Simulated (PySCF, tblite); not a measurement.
# C6H14P2: geometry, infrared bands and NMR shifts

Wanted: the infrared bands and NMR shifts of C6H14P2 (`CP/C=C\PC(C)C`), by calculation.

Programs: tblite 0.8.0 and PySCF 2.14.0, with density-fitted response routines of our own. Each step states its level of theory. These are calculated values for one molecule in the gas phase, unless marked as measured. Atoms count from 0, in the outputs and in this text.

## Step 1: The starting structure

22 atoms, charge 0, multiplicity 1; geometry from: force field or distance geometry start.

Bonds of the start (Å): C0–P1 1.85, P1–C2 1.83, C2–C3 1.35, C3–P4 1.83, P4–C5 1.82, C5–C6 1.52, C5–C7 1.49, C0–H8 1.11, C0–H9 1.09, C0–H10 1.13, P1–H11 1.42, C2–H12 1.08, C3–H13 1.09, P4–H14 1.45, C5–H15 1.13, C6–H16 1.11, C6–H17 1.13, C6–H18 1.10, C7–H19 1.12, C7–H20 1.14, C7–H21 1.09.

## Step 2: Relaxing the molecule with GFN2-xTB

What the job is given:

```
{"job": {"kind": "relax", "xc": "GFN2-xTB", "basis": "xTB"}, "charge": 0, "multiplicity": 1}
C      3.748900     0.527300     0.464000
P      2.728700     0.308900    -1.065800
C      1.699800    -1.202700    -1.039700
C      0.461300    -1.172000    -0.503500
P     -0.115300     0.400600     0.237600
C     -1.917400     0.673500     0.189800
C     -2.531100     0.044700     1.425800
C     -2.624600     0.218200    -1.044300
H      3.986100     1.609900     0.562300
H      4.682100    -0.035900     0.449000
H      3.129900     0.283100     1.377700
H      3.415700     0.537600    -2.288800
H      2.017400    -2.141600    -1.460400
H     -0.129900    -2.087600    -0.504500
H      0.291500     0.371700     1.630400
H     -2.138700     1.776500     0.311100
H     -3.627400    -0.082600     1.280300
H     -2.052800    -0.960100     1.607700
H     -2.346300     0.657300     2.325900
H     -2.874100     1.053300    -1.747100
H     -3.653200    -0.113100    -0.686500
H     -2.161000    -0.647400    -1.521800
```

Command:

```sh
$ OMP_NUM_THREADS=1 python probes_run.py task.json out
```

The driver reads the jobs from task.json and runs them one after another.

What it wrote:

```text
step      E/eV     max force
  0    -677.34940    3.473
  1    -677.88433    2.793
  2    -678.44112    1.636
  3    -678.62459    1.301
  4    -678.81914    1.054
  5    -678.93358    0.814
  6    -679.04477    0.823
  7    -679.12660    0.909
  8    -679.19879    0.720
  9    -679.23568    0.536
 10    -679.27091    0.452
 11    -679.29877    0.499
 12    -679.31781    0.302
 13    -679.33190    0.218
 14    -679.34529    0.340
 15    -679.35818    0.392
 16    -679.36897    0.265
 17    -679.37856    0.301
 18    -679.38963    0.292
 19    -679.40326    0.371
 20    -679.41731    0.372
 21    -679.43053    0.223
 22    -679.44382    0.245
 23    -679.45669    0.250
 24    -679.46931    0.235
 25    -679.48199    0.213
 26    -679.49434    0.254
 27    -679.50627    0.270
 28    -679.51746    0.252
 29    -679.52650    0.194
 30    -679.53309    0.210
 31    -679.53872    0.242
 32    -679.54479    0.217
 33    -679.55206    0.217
 34    -679.56021    0.204
 35    -679.56797    0.243
 36    -679.57439    0.258
 37    -679.57900    0.166
 38    -679.58151    0.115
 39    -679.58350    0.093
 40    -679.58519    0.104
 41    -679.58742    0.111
 42    -679.58857    0.089
 43    -679.59012    0.067
 44    -679.59118    0.097
 45    -679.59236    0.116
 46    -679.59356    0.109
 47    -679.59512    0.096
 48    -679.59704    0.103
 49    -679.59943    0.130
 50    -679.60220    0.150
 51    -679.60524    0.142
 52    -679.60809    0.130
 53    -679.61028    0.095
 54    -679.61171    0.096
 55    -679.61274    0.090
 56    -679.61367    0.085
 57    -679.61480    0.095
 58    -679.61610    0.082
 59    -679.61693    0.064
 60    -679.61757    0.065
 61    -679.61846    0.083
 62    -679.61931    0.081
 63    -679.61999    0.052
 64    -679.62047    0.055
 65    -679.62102    0.057
 66    -679.62183    0.075
 67    -679.62280    0.079
 68    -679.62359    0.052
 69    -679.62412    0.047
 70    -679.62461    0.053
 71    -679.62518    0.067
 72    -679.62572    0.061
 73    -679.62624    0.046
 74    -679.62658    0.039
 75    -679.62681    0.034
 76    -679.62713    0.041
 77    -679.62749    0.044
 78    -679.62775    0.036
 79    -679.62791    0.024
 80    -679.62804    0.026
 81    -679.62818    0.029
 82    -679.62832    0.031
 83    -679.62847    0.026
 84    -679.62863    0.027
 85    -679.62882    0.032
 86    -679.62904    0.030
 87    -679.62920    0.026
 88    -679.62930    0.020
 89    -679.62938    0.023
 90    -679.62946    0.024
 91    -679.62957    0.022
 92    -679.62970    0.024
 93    -679.62982    0.030
 94    -679.62994    0.037
 95    -679.63009    0.037
 96    -679.63029    0.031
 97    -679.63052    0.034
 98    -679.63075    0.032
 99    -679.63099    0.037
100    -679.63129    0.036
101    -679.63170    0.053
102    -679.63213    0.053
103    -679.63245    0.030
104    -679.63262    0.029
105    -679.63274    0.028
106    -679.63290    0.036
107    -679.63312    0.032
108    -679.63336    0.032
109    -679.63346    0.028
110    -679.63357    0.023
111    -679.63366    0.018
112    -679.63374    0.017
113    -679.63379    0.014
114    -679.63383    0.013
115    -679.63387    0.014
116    -679.63394    0.017
117    -679.63403    0.019
118    -679.63412    0.024
119    -679.63421    0.022
120    -679.63431    0.026
121    -679.63446    0.032
122    -679.63467    0.037
123    -679.63488    0.031
124    -679.63504    0.030
125    -679.63517    0.025
126    -679.63529    0.021
127    -679.63542    0.020
128    -679.63551    0.021
129    -679.63558    0.022
130    -679.63567    0.023
131    -679.63583    0.029
132    -679.63608    0.037
133    -679.63644    0.047
134    -679.63680    0.045
135    -679.63705    0.038
136    -679.63721    0.036
137    -679.63742    0.037
138    -679.63770    0.032
139    -679.63799    0.038
140    -679.63825    0.040
141    -679.63859    0.039
142    -679.63904    0.041
143    -679.63941    0.049
144    -679.63969    0.051
145    -679.64000    0.033
146    -679.64039    0.028
147    -679.64063    0.031
148    -679.64085    0.033
149    -679.64103    0.034
150    -679.64124    0.026
151    -679.64141    0.025
152    -679.64156    0.020
153    -679.64165    0.024
154    -679.64175    0.027
155    -679.64192    0.030
156    -679.64220    0.047
157    -679.64259    0.060
158    -679.64308    0.056
159    -679.64346    0.065
160    -679.64393    0.071
161    -679.64445    0.065
162    -679.64533    0.047
163    -679.64598    0.049
164    -679.64688    0.063
165    -679.64797    0.091
166    -679.64883    0.083
167    -679.65018    0.089
168    -679.65142    0.073
169    -679.65330    0.108
170    -679.65442    0.106
171    -679.65620    0.102
172    -679.65831    0.110
173    -679.66040    0.096
174    -679.66301    0.152
175    -679.65829    0.365
176    -679.66650    0.146
177    -679.66825    0.089
178    -679.67036    0.095
179    -679.67257    0.232
180    -679.67610    0.128
181    -679.67903    0.135
182    -679.68559    0.183
183    -679.68747    0.198
184    -679.68937    0.114
185    -679.69185    0.117
186    -679.69378    0.095
187    -679.69639    0.120
188    -679.69835    0.146
189    -679.70047    0.104
190    -679.70202    0.071
191    -679.70340    0.071
192    -679.70480    0.105
193    -679.70633    0.123
194    -679.70774    0.102
195    -679.70939    0.129
196    -679.71121    0.086
197    -679.71355    0.074
198    -679.71461    0.133
199    -679.71635    0.105
200    -679.71850    0.110
201    -679.71985    0.094
202    -679.72093    0.083
203    -679.72198    0.067
204    -679.72266    0.055
205    -679.72332    0.062
206    -679.72397    0.063
207    -679.72473    0.073
208    -679.72542    0.073
209    -679.72611    0.067
210    -679.72673    0.065
211    -679.72725    0.054
212    -679.72767    0.054
213    -679.72815    0.059
214    -679.72852    0.056
215    -679.72879    0.044
216    -679.72901    0.049
217    -679.72925    0.043
218    -679.72953    0.058
219    -679.72975    0.037
220    -679.72988    0.024
221    -679.72995    0.018
222    -679.73001    0.022
223    -679.73009    0.024
224    -679.73015    0.018
225    -679.73020    0.012
226    -679.73023    0.010
227    -679.73026    0.012
228    -679.73028    0.011
229    -679.73030    0.008
```

Along the way: (not every step is listed)

| step | energy from step 0 (eV) | largest force (eV/Å) |
| --- | --- | --- |
| 0 | 0.0000 | 3.4729 |
| 1 | -0.5349 | 2.7927 |
| 2 | -1.0917 | 1.6361 |
| 3 | -1.2752 | 1.3006 |
| 4 | -1.4697 | 1.0544 |
| 5 | -1.5842 | 0.8142 |
| 6 | -1.6954 | 0.8231 |
| 7 | -1.7772 | 0.9092 |
| 8 | -1.8494 | 0.7198 |
| 29 | -2.1771 | 0.1938 |
| 50 | -2.2528 | 0.1503 |
| 71 | -2.2758 | 0.0669 |
| 92 | -2.2803 | 0.0241 |
| 113 | -2.2844 | 0.0145 |
| 134 | -2.2874 | 0.0447 |
| 155 | -2.2925 | 0.0301 |
| 176 | -2.3171 | 0.1465 |
| 197 | -2.3642 | 0.0744 |
| 218 | -2.3801 | 0.0579 |
| 224 | -2.3808 | 0.0178 |
| 225 | -2.3808 | 0.0121 |
| 226 | -2.3808 | 0.0104 |
| 227 | -2.3809 | 0.0116 |
| 228 | -2.3809 | 0.0110 |
| 229 | -2.3809 | 0.0075 |

Close pairs (by a distance rule), those that changed most:

| bond | before (Å) | after (Å) | change (Å) |
| --- | --- | --- | --- |
| P4–C5 | 1.823 | 1.873 | +0.050 |
| C7–H20 | 1.138 | 1.089 | -0.049 |
| P4–H14 | 1.451 | 1.409 | -0.043 |
| C0–H10 | 1.130 | 1.090 | -0.041 |
| C6–H17 | 1.128 | 1.088 | -0.039 |
| C5–H15 | 1.132 | 1.099 | -0.032 |
| C7–H19 | 1.120 | 1.088 | -0.032 |
| C5–C7 | 1.493 | 1.523 | +0.029 |

The end geometry stands in the next job.

## Step 3: Harmonic vibrations with GFN2-xTB

What the job is given:

```
{"job": {"kind": "ir", "xc": "GFN2-xTB", "basis": "xTB"}, "charge": 0, "multiplicity": 1}
C      3.250040     0.785018    -0.356432
P      1.669960     0.337243    -1.200412
C      1.329743    -1.204247    -0.289377
C      0.557115    -1.045298     0.779863
P      0.025610     0.670294     1.066098
C     -1.729827     0.606898     0.416201
C     -2.500821    -0.618251     0.894879
C     -1.728926     0.708659    -1.103196
H      3.742152     1.567288    -0.931790
H      3.906901    -0.078435    -0.266311
H      3.007950     1.169391     0.634025
H      2.288937    -0.287057    -2.299317
H      1.720616    -2.156043    -0.626575
H      0.293348    -1.840307     1.466109
H     -0.365333     0.472188     2.404689
H     -2.197940     1.510776     0.831114
H     -3.546045    -0.538028     0.597825
H     -2.091640    -1.524967     0.453303
H     -2.460919    -0.710462     1.979321
H     -1.216899     1.613010    -1.425485
H     -2.749227     0.729185    -1.484370
H     -1.215204    -0.147467    -1.541012
```

What it wrote:

```text
mode    cm-1     km/mol
  1      53.1      0.87
  2      75.6      3.10
  3      86.0      1.11
  4     113.3      0.78
  5     163.4      0.23
  6     191.0      0.15
  7     218.5      0.37
  8     243.4      0.10
  9     257.3      0.06
 10     282.3      0.62
 11     317.6      0.31
 12     375.2      0.88
 13     448.4      1.42
 14     456.5      0.69
 15     634.5      5.48
 16     705.7      5.00
 17     719.6     15.86
 18     731.2     20.35
 19     742.5     26.29
 20     758.8     15.00
 21     833.1     39.66
 22     853.3      5.96
 23     872.8      8.58
 24     886.5     29.85
 25     901.2      7.26
 26     928.9      3.79
 27     938.6      3.88
 28     979.5     46.08
 29     982.8      1.02
 30    1045.2      4.49
 31    1074.1     14.09
 32    1140.4      2.54
 33    1168.3      4.29
 34    1222.8      7.54
 35    1242.3     24.75
 36    1292.1      1.00
 37    1303.4      0.36
 38    1403.4      4.50
 39    1415.0      2.07
 40    1434.6      1.71
 41    1440.3      3.72
 42    1483.4      1.52
 43    1491.2      1.74
 44    1496.9      5.42
 45    1502.3      2.99
 46    1609.7      0.21
 47    2190.3    343.25
 48    2208.2    284.60
 49    2877.0     30.51
 50    2993.5      2.70
 51    2998.0     13.91
 52    2999.9     34.89
 53    3005.3     21.52
 54    3007.7     10.18
 55    3010.8     68.57
 56    3014.8      0.64
 57    3015.9     51.08
 58    3027.3      6.90
 59    3029.2     18.55
 60    3031.5     56.07
```

Which atoms move in the most intense modes:

| cm⁻¹ | km/mol | atoms |
| --- | --- | --- |
| 833 | 39.7 | H14 79 % |
| 980 | 46.1 | H11 38 %, H10 19 %, C0 13 %, H9 11 % |
| 2190 | 343.2 | H14 97 % |
| 2208 | 284.6 | H11 97 % |
| 3000 | 34.9 | H21 79 %, H20 11 % |
| 3011 | 68.6 | H20 66 %, H16 16 % |
| 3016 | 51.1 | H18 62 %, H13 12 % |
| 3032 | 56.1 | H19 54 %, H12 15 %, H13 14 % |

## Step 4: Nuclear shieldings: PBE0/pcSseg-1

Settings changed since step 3:

```diff
@@ -1,2 +1,2 @@
-{"job": {"kind": "ir", "xc": "GFN2-xTB", "basis": "xTB"}, "charge": 0, "multiplicity": 1}
+{"job": {"kind": "nmr", "xc": "PBE0", "basis": "pcSseg-1"}, "charge": 0, "multiplicity": 1}
 C      3.250040     0.785018    -0.356432
```

With the program's defaults for keys left out, this is: GIAO PBE0/pcSseg-1 NMR shielding, non-relativistic, gas phase.

What it wrote:

```text
coarse grid: 18448 points
cycle   1  E = -919.0050194890  dE =  7.175e-01  |g| = 4.574e-01  |ddm| = 4.189e+00
cycle   2  E = -918.9910839486  dE =  1.394e-02  |g| = 5.144e-01  |ddm| = 9.039e-01
cycle   3  E = -919.0605946141  dE = -6.951e-02  |g| = 4.711e-02  |ddm| = 5.287e-01
cycle   4  E = -919.0610669911  dE = -4.724e-04  |g| = 2.302e-02  |ddm| = 9.093e-02
cycle   5  E = -919.0611830090  dE = -1.160e-04  |g| = 8.372e-03  |ddm| = 2.644e-02
cycle   6  E = -919.0611995421  dE = -1.653e-05  |g| = 2.853e-03  |ddm| = 1.006e-02
cycle   7  E = -919.0612015177  dE = -1.976e-06  |g| = 6.069e-04  |ddm| = 2.917e-03
final grid: 166312 points
cycle   8  E = -919.1125972759  dE = -5.325e-05  |g| = 9.775e-03  |ddm| = 4.783e-02
cycle   9  E = -919.1125856086  dE =  1.167e-05  |g| = 1.187e-02  |ddm| = 1.835e-02
cycle  10  E = -919.1126217650  dE = -3.616e-05  |g| = 6.966e-04  |ddm| = 1.116e-02
cycle  11  E = -919.1126218688  dE = -1.038e-07  |g| = 3.215e-04  |ddm| = 1.114e-03
cycle  12  E = -919.1126218921  dE = -2.335e-08  |g| = 1.039e-04  |ddm| = 3.513e-04
cycle  13  E = -919.1126218947  dE = -2.578e-09  |g| = 3.840e-05  |ddm| = 1.363e-04
cycle  14  E = -919.1126218951  dE = -3.731e-10  |g| = 6.484e-06  |ddm| = 4.084e-05
converged SCF energy = -919.1126218951

GIAO shielding tensors (ppm)
atom      isotropic    diamagn.    paramagn.     s11        s22        s33       span
  0 C      180.132     251.904     -71.772    160.312    182.682    197.402     37.090
  1 P      453.252     966.752    -513.499    371.837    476.780    511.139    139.302
  2 C       28.469     261.511    -233.042    -90.507     19.145    156.767    247.274
  3 C       39.553     261.931    -222.378    -78.341     35.008    161.992    240.332
  4 P      407.645     967.446    -559.800    333.753    390.776    498.407    164.653
  5 C      155.982     251.030     -95.048    150.343    152.490    165.112     14.768
  6 C      160.436     248.216     -87.780    133.368    161.482    186.459     53.090
  7 C      163.847     247.526     -83.679    151.630    159.428    180.483     28.853
  8 H       31.069      28.371       2.698     26.089     27.339     39.779     13.690
  9 H       30.323      29.034       1.290     25.251     28.378     37.341     12.090
 10 H       29.957      30.779      -0.822     24.837     30.200     34.833      9.996
 11 H       28.189      30.888      -2.699     23.763     26.643     34.161     10.398
 12 H       24.012      32.842      -8.831     22.753     23.621     25.661      2.908
 13 H       24.559      33.604      -9.045     22.839     24.130     26.707      3.868
 14 H       28.260      32.385      -4.125     24.161     26.816     33.803      9.641
 15 H       29.872      32.086      -2.214     26.621     27.016     35.980      9.359
 16 H       30.433      29.075       1.358     25.625     27.841     37.834     12.208
 17 H       30.392      31.185      -0.794     26.289     30.613     34.272      7.983
 18 H       30.545      30.716      -0.171     25.870     28.791     36.975     11.106
 19 H       29.809      29.976      -0.167     25.050     28.130     36.248     11.198
 20 H       30.548      29.636       0.912     25.885     28.264     37.495     11.610
 21 H       30.402      31.154      -0.753     26.103     30.847     34.255      8.152
```

Run time: 57 s. Hardware: 1 thread of Intel Xeon Platinum 8259CL at 2.50GHz, shared host; peak memory 1.1 GiB.

Shifts follow as δ = σ(reference) − σ, with reference shieldings (ppm) from runs at the same level and on the same kind of geometry: ¹H TMS 31.72, ¹³C TMS 186.9, ³¹P H3PO4 318.4. The references are single molecules in the gas phase, so shifts against H2O, NH3, PH3, H3PO4 or CFCl3 are not on the usual liquid scales and can be off by tens of ppm. Atoms listed in one row are averaged.

| atoms | environment | σ (ppm) | δ (ppm) | δ scaled to CDCl3 |
| --- | --- | --- | --- | --- |
| C2 | alkene CH | 28.5 | 158.5 | 152.7 |
| C3 | alkene CH | 39.6 | 147.4 | 141.9 |
| C5 | sp3 CH bonded to P | 156.0 | 30.9 | 28.3 |
| C6, C7 | methyl carbon | 162.1 | 24.8 | 22.3 |
| C0 | methyl carbon bonded to P | 180.1 | 6.8 | 4.7 |
| H12 | hydrogen on an alkene CH | 24.01 | 7.71 | 7.37 |
| H13 | hydrogen on an alkene CH | 24.56 | 7.16 | 6.85 |
| H11 | hydrogen on a phosphorus bonded to 2 C | 28.19 | 3.53 | – |
| H14 | hydrogen on a phosphorus bonded to 2 C | 28.26 | 3.46 | – |
| H15 | hydrogen on an sp3 CH bonded to P | 29.87 | 1.84 | 1.84 |
| H16, H17, H18, H19, H20, H21 | hydrogen on a methyl carbon | 30.35 | 1.36 | 1.39 |
| H8, H9, H10 | hydrogen on a methyl carbon bonded to P | 30.45 | 1.27 | 1.30 |
| P4 | phosphorus bonded to 2 C, H | 407.6 | -89.3 | – |
| P1 | phosphorus bonded to 2 C, H | 453.3 | -134.9 | – |

The scaled column applies a straight-line fit of computed shieldings to shifts measured in CDCl3 (root-mean-square error 0.16 ppm for H, 1.9 ppm for C).

The run also stored atomic charges by several schemes (e):

| atoms | Mulliken | IAO | Hirshfeld | ESP fit |
| --- | --- | --- | --- | --- |
| C0 | -0.47 | -0.60 | -0.17 | -0.43 |
| P1 | 0.16 | 0.36 | 0.13 | -0.07 |
| C2 | -0.31 | -0.33 | -0.09 | -0.17 |
| C3 | -0.32 | -0.34 | -0.09 | 0.08 |
| P4 | 0.26 | 0.34 | 0.12 | -0.26 |
| C5 | -0.54 | -0.25 | -0.05 | 0.30 |
| C6, C7 | -0.21 | -0.41 | -0.13 | -0.49 |

Mayer bond orders: C0–P1 0.99, P1–C2 0.98, C2–C3 1.86, C3–P4 0.97, P4–C5 0.96, C5–C6 1.01, C5–C7 1.02.

## Step 5: Summary of results

| quantity | value |
| --- | --- |
| strongest single infrared mode (GFN2-xTB) | 2190 cm⁻¹, 343 km/mol |
| zero-point energy (GFN2-xTB) | 112.8 kcal/mol |
| ¹³C shifts against TMS (PBE0/pcSseg-1, means over atoms taken as alike) | 158.5, 147.4, 30.9, 24.8, 6.8 ppm |
| ¹H shifts against TMS (PBE0/pcSseg-1, means over atoms taken as alike) | 7.71, 7.16, 3.53, 3.46, 1.84, 1.36, 1.27 ppm |
| ³¹P shifts against H3PO4 (PBE0/pcSseg-1) | -89.3, -134.9 ppm |

**Reading.** The optimisation took 229 steps and gained 2.381 eV; among the close pairs (by a distance rule), P4–C5 changed most, from 1.823 to 1.873 Å. No mode is imaginary among the 60: a minimum at this level. The strongest single mode, at 2190 cm⁻¹, moves mainly H14. GFN2-xTB is a fitted tight-binding method: band positions and strengths are rough. Its intensities can rank the bands wrongly.
